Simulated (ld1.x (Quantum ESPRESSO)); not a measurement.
# Tin: generating and testing a PAW potential

Do these settings give a usable potential? It is generated, then checked for transferability, scattering, ghosts and hardness.

Program: ld1.x (Quantum ESPRESSO) 7.5. Reference atom: PBE, scalar-relativistic, spherical and spin-unpolarised. All values are calculated.

## Step 1: The design

Typed settings, in words:

```json
{
  "element": "tin (Sn, Z = 50)",
  "type": "PAW",
  "frozen core": "[Ar] 3d10",
  "valence charge": "22",
  "reference configuration": "4s2 4p6 4d10 5s2 5p2",
  "partial waves": "4s (bound): rcut 1.40, rcutus 1.50 bohr; 5s (bound): rcut 1.40, rcutus 1.50 bohr; 4p (bound): rcut 1.15, rcutus 1.40 bohr; 5p (bound): rcut 1.15, rcutus 1.40 bohr; 4d (bound): rcut 1.55, rcutus 1.70 bohr; 4d channel at 1.35 Ry: rcut 1.55, rcutus 1.70 bohr",
  "local potential": "all-electron potential smoothed inside 1.10 bohr (lloc = -1)",
  "core correction": "Bessel-smoothed model core, default radius (core density twice the valence density)",
  "augmentation charge": "BESSEL, radius 1.30 bohr"
}
```

The nodes and maxima of the atom's own shells, from an earlier all-electron run, set the scale for the radii.

All-electron outer shells of the reference configuration (PBE, scalar-relativistic, ld1.x):

```tsv
shell	level (eV)	outermost node (bohr)	outermost maximum (bohr)
3p	-698.81	0.14	0.30
3d	-473.43	–	0.25
4s	-133.93	0.40	0.74
4p	-89.70	0.41	0.79
4d	-25.84	0.39	0.88
5s	-10.55	0.98	2.01
5p	-3.69	1.09	2.55
```

## Step 2: Generation

Sn.in

```
 &input
   title='Sn', zed=50., rel=1, dft='PBE', iswitch=3,
   config='[Kr] 4d10 5s2 5p2',
   nld=3, rlderiv=1.85, eminld=-12.0, emaxld=5.0, deld=0.04
 /
 &inputp
   pseudotype=3, lpaw=.true., tm=.true., lloc=-1, rcloc=1.10,
   nlcc=.true., new_core_ps=.true.,
   which_augfun='BESSEL', rmatch_augfun=1.30,
   file_pseudopw='Sn.UPF', file_wfcaegen='ae.wfc', file_wfcncgen='nc.wfc', file_beta='beta', file_chi='chi', file_wfcusgen='us.wfc'
 /
6
4S  1  0   2.00   0.00  1.40  1.50  0.0
5S  2  0   2.00   0.00  1.40  1.50  0.0
4P  2  1   6.00   0.00  1.15  1.40  0.0
5P  3  1   2.00   0.00  1.15  1.40  0.0
4D  3  2  10.00   0.00  1.55  1.70  0.0
4D  3  2   0.00   1.35  1.55  1.70  0.0
 &test
   configts(1)='4s2 4p6 4d10 5s2 5p2'
 /
```

On the command line:

```sh
$ ld1.x < Sn.in > Sn.out
```

Output in Sn.out (without the banner and most projector matrices):

```text
     Program LD1 v.7.5
     --------------------------- All-electron run ----------------------------

     Sn
     scalar relativistic calculation

     atomic number is 50.00
     dft =PBE   lsd =0 sic =0 latt =0  beta=0.20 tr2=1.0E-14
     Exchange-correlation= PBE
                           (   1   4   3   4   0   0   0)
     mesh =1243 r(mesh) = 100.78374 a.u. xmin = -7.00 dx = 0.01250
     1 Ry =  13.60569312 eV, c = 137.03599908

     n l     nl                  e(Ry)          e(Ha)          e(eV)
     1 0     1S 1( 2.00)     -2132.5094     -1066.2547    -29014.2686
     2 0     2S 1( 2.00)      -321.9321      -160.9660     -4380.1088
     2 1     2P 1( 6.00)      -288.9932      -144.4966     -3931.9523
     3 0     3S 1( 2.00)       -62.1247       -31.0624      -845.2497
     3 1     3P 1( 6.00)       -51.3616       -25.6808      -698.8107
     4 0     4S 1( 2.00)        -9.8437        -4.9218      -133.9301
     4 1     4P 1( 6.00)        -6.5928        -3.2964       -89.7001
     3 2     3D 1(10.00)       -34.7961       -17.3980      -473.4246
     4 2     4D 1(10.00)        -1.8991        -0.9496       -25.8391
     5 0     5S 1( 2.00)        -0.7753        -0.3877       -10.5488
     5 1     5P 1( 2.00)        -0.2715        -0.1358        -3.6941

     final scf error:  8.2E-15 reached in  31 iterations

     Etot =  -12354.410875 Ry,   -6177.205437 Ha, -168090.323077 eV

     Ekin =   12899.149735 Ry,    6449.574868 Ha,  175501.872843 eV
     Encl =  -29875.374000 Ry,  -14937.687000 Ha, -406475.170578 eV
     Eh   =    4951.344976 Ry,    2475.672488 Ha,   67366.480290 eV
     Exc  =    -329.531586 Ry,    -164.765793 Ha,   -4483.505633 eV

     normalization and overlap integrals

     s(1S/1S) =  1.000000  <r> =   0.0291  <r2> =    0.0011  r(max) =   0.0188
     s(2S/2S) =  1.000000  <r> =   0.1255  <r2> =    0.0186  r(max) =   0.1054
     s(2P/2P) =  1.000000  <r> =   0.1096  <r2> =    0.0147  r(max) =   0.0853
     s(3S/3S) =  1.000000  <r> =   0.3393  <r2> =    0.1317  r(max) =   0.3090
     s(3P/3P) =  1.000000  <r> =   0.3377  <r2> =    0.1323  r(max) =   0.3013
     s(4S/4S) =  1.000000  <r> =   0.8186  <r2> =    0.7582  r(max) =   0.7412
     s(4P/4P) =  1.000000  <r> =   0.8859  <r2> =    0.8969  r(max) =   0.7890
     s(3D/3D) =  1.000000  <r> =   0.3146  <r2> =    0.1175  r(max) =   0.2498
     s(4D/4D) =  1.000000  <r> =   1.0991  <r2> =    1.4383  r(max) =   0.8829
     s(5S/5S) =  1.000000  <r> =   2.3966  <r2> =    6.5684  r(max) =   2.0147
     s(5P/5P) =  1.000000  <r> =   3.2510  <r2> =   12.4120  r(max) =   2.5548

     ------------------------ End of All-electron run ------------------------

     --------------------- Generating PAW atomic setup --------------------

      Generating local potential from pseudized AE potential:
      Matching radius rcloc =   1.1000

      Local pseudo, rcloc= 1.092 Estimated cut-off energy=    20.99 Ry

      Computing core charge for nlcc:

       r > 0.53 : true rho core
      Core charge pseudized with two Bessel functions
      Integrated core pseudo-charge :  18.21
      Wfc-us  4S rcutus= 1.511  Estimated cut-off energy=    25.06 Ry
      Wfc-us  5S rcutus= 1.511  Estimated cut-off energy=    51.15 Ry
      Wfc-us  4P rcutus= 1.402  Estimated cut-off energy=    43.57 Ry
      Wfc-us  5P rcutus= 1.402  Estimated cut-off energy=    80.53 Ry
      Wfc-us  4D rcutus= 1.713  Estimated cut-off energy=    40.83 Ry
      Wfc-us  4D rcutus= 1.713  Estimated cut-off energy=    72.65 Ry

     Required augmentation: BESSEL   radius:    1.300000
     Suggested rho cutoff for augmentation:  58.68 Ry

     Estimated PAW energy = -713.792898 Ryd

     The PAW screened D coefficients
    14.31394    13.93301     0.00000     0.00000     0.00000     0.00000
    13.93301    10.16421     0.00000     0.00000     0.00000     0.00000
     0.00000     0.00000     2.67369     2.93780     0.00000     0.00000
     0.00000     0.00000     2.93780     1.33269     0.00000     0.00000
     0.00000     0.00000     0.00000     0.00000    -1.06911     1.06973
     0.00000     0.00000     0.00000     0.00000     1.06973    -0.10983

     The PAW descreened D coefficients (US)
    10.55426     4.25073     0.00000     0.00000     0.00000     0.00000
     4.25073     1.73518     0.00000     0.00000     0.00000     0.00000
     0.00000     0.00000     5.00828    -0.16659     0.00000     0.00000
     0.00000     0.00000    -0.16659    -1.01461     0.00000     0.00000
     0.00000     0.00000     0.00000     0.00000     9.56645    -1.84758
     0.00000     0.00000     0.00000     0.00000    -1.84758   -15.21920

     ------------------- End of pseudopotential generation -------------------

     [... the all-electron block is printed once more ...]


     Computing logarithmic derivative in   1.85753
     Computing logarithmic derivative in   1.85753
     Computing the partial wave expansion
     R is outside the sphere for l=    0 j= 0.00
     R is outside the sphere for l=    0 j= 0.00
     R is outside the sphere for l=    1 j= 0.00
     R is outside the sphere for l=    1 j= 0.00
     R is outside the sphere for l=    2 j= 0.00
     R is outside the sphere for l=    2 j= 0.00

     ---------------------- Testing the pseudopotential ----------------------

     Sn
     scalar relativistic calculation

     atomic number is 50.00   valence charge is 22.00
     dft = SLA  PW   PBX  PBC   lsd =0 sic =0 latt =0  beta=0.20 tr2=1.0E-14
     mesh =1243 r(mesh) = 100.78374 xmin = -7.00 dx = 0.01250

     n l     nl             e AE (Ry)        e PS (Ry)    De AE-PS (Ry)
     1 0     4S   1( 2.00)       -9.84368       -9.84350       -0.00018
     2 1     4P   1( 6.00)       -6.59284       -6.59265       -0.00019
     3 2     4D   1(10.00)       -1.89914       -1.89899       -0.00015
     2 0     5S   1( 2.00)       -0.77532       -0.77532       -0.00000
     3 1     5P   1( 2.00)       -0.27151       -0.27149       -0.00002

     eps = 1.9E-15  iter = 14

     Etot =  -12354.410875 Ry,   -6177.205437 Ha, -168090.323077 eV
     Etotps =  -713.792775 Ry,    -356.896388 Ha,   -9711.645452 eV

     Ekin =     559.412168 Ry,     279.706084 Ha,    7611.190293 eV
     Encl =   -1303.933159 Ry,    -651.966579 Ha,  -17740.914412 eV
     Ehrt =     360.260139 Ry,     180.130069 Ha,    4901.588895 eV
     Ecxc =    -329.531924 Ry,    -164.765962 Ha,   -4483.510228 eV
     (Ecc =     -98.307451 Ry,     -49.153726 Ha,   -1337.541017 eV)

     ---------------------- End of pseudopotential test ----------------------
```

Run time: 3.8 s. Hardware: 1 thread of Neoverse-V1, shared host. (Generation and the later configuration tests together.)

Partial waves on a coarse radial grid (AE all-electron, PS pseudo):

```csv
r (bohr),4s AE,4s PS
0.085,0.4812,0.2686
0.170,-0.2725,0.5242
0.255,-0.7317,0.7547
0.340,-0.4334,0.9498
0.425,0.1636,1.1016
0.510,0.7128,1.2055
0.595,1.0822,1.2598
0.680,1.2637,1.2663
0.765,1.2971,1.2297
0.850,1.2332,1.1569
0.935,1.1146,1.0567
1.020,0.9730,0.9388
1.105,0.8282,0.8126
1.190,0.6918,0.6871
1.275,0.5697,0.5693
1.360,0.4640,0.4643
1.445,0.3746,0.3746
1.530,0.3002,0.3002
1.615,0.2393,0.2393
1.700,0.1898,0.1898
1.785,0.1500,0.1500
1.870,0.1181,0.1181
1.955,0.0928,0.0928
2.040,0.0726,0.0726
2.125,0.0568,0.0568
2.210,0.0444,0.0444
```

(Part 1 of 2 ends here.)
